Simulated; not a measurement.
# GaAsH3+ (triplet): trial inputs and their diagnosis

2 inputs are run for GaAsH3+ (triplet) as typed; the log has to tell whether the result can be used and what must change.

Program: an electronic-structure code, Gaussian basis. Level of theory: the settings change from run to run. These are calculated values, not measurements.

28 further runs of the same task are left out: 14 that didn't finish, 14 set aside as unsound or not needed.

### Step 1. The system

The geometry is a PBE0/def2-TZVP stationary point (not a proven minimum) of the parent state, kept for this charge and spin. No spin-orbit coupling is included. 

5 atoms, charge 1, spin multiplicity 3.

Atoms are counted from 1 here; the program's logs count them from 0.

Bond lengths: Ga1–As2 2.461 Å, Ga1–H3 1.605 Å, As2–H4 1.526 Å, As2–H5 1.520 Å. Angles: As2–Ga1–H3 116.9°, Ga1–As2–H4 89.0°, Ga1–As2–H5 93.8°, H4–As2–H5 92.9°.

Geometry (Å):

```
Ga   -0.0199    0.0531    1.2765
As    0.0437   -0.0377   -1.1818
H     0.0593   -1.3466    2.0575
H    -1.2671   -0.8186   -1.1611
H    -0.6656    1.2964   -1.3511
```

### Step 2. Input 1

Input file in.yaml:

```yaml
crystal:
  periodic: [false, false, false]
  atoms:
    - {symbol: Ga, position_ang: [-0.019922, 0.053079, 1.276503]}
    - {symbol: As, position_ang: [0.043743, -0.037708, -1.181813]}
    - {symbol: H, position_ang: [0.059295, -1.346619, 2.057531]}
    - {symbol: H, position_ang: [-1.267104, -0.818597, -1.161064]}
    - {symbol: H, position_ang: [-0.665593, 1.296400, -1.351122]}
basis:
  gaussian: {orbitals: "6-31G*"}
total_charge: 1
magnetization: {spin_polarized: false, initial_magnetization: 3}
hamiltonian: {xc: {name: B3LYP}}
correlation: {method: ccsd, electrons: outside_noble_gas}
```

Started as:

```sh
$ dft run in.yaml --threads 1 --pin off --events-out ev --progress --plain --max-ram 2393MiB
```

Log:

```text
Error: a molecule whose nuclei and cores have a total charge of 67 cannot have a net charge of 1 together with 3 unpaired electrons
```

It took 0.03 s on 1 thread of Intel Xeon at 2.50GHz, shared host.

Diagnosis: The run was refused. The number of unpaired electrons doesn't fit the electron count. To mend it, make charge and initial_magnetization agree.

### Step 3. Input 2

Input file in.yaml:

```yaml
crystal:
  periodic: [false, false, false]
  atoms:
    - {symbol: Ga, position_ang: [-0.019922, 0.053079, 1.276503]}
    - {symbol: As, position_ang: [0.043743, -0.037708, -1.181813]}
    - {symbol: H, position_ang: [0.059295, -1.346619, 2.057531]}
    - {symbol: H, position_ang: [-1.267104, -0.818597, -1.161064]}
    - {symbol: H, position_ang: [-0.665593, 1.296400, -1.351122]}
basis:
  gaussian: {orbitals: 6-31G}
total_charge: 1
magnetization: {spin_polarized: false, initial_magnetization: 2}
correlation: {active_space: {window: {electrons: 4, orbitals: 4}, places: [1, 2]}}
scf: {lower_state_search: off}
```

Same command.

Log:

```text
Error: invalid value for `correlation.active_space`: name one of window, places and ras
```

Run time: 0.03 s. Hardware: 1 thread of Intel Xeon at 2.50GHz, shared host.

What is wrong: The run was refused. The active space is defined twice. Fix: keep one definition.

### Step 4. Summary

```csv
input,level,ended,cause,time
1,CCSD/6-31G*,refused,the number of unpaired electrons doesn't fit the electron count,0.03 s
2,"CASSCF(4,4)/6-31G",refused,the active space is defined twice,0.03 s
```

2 refused.
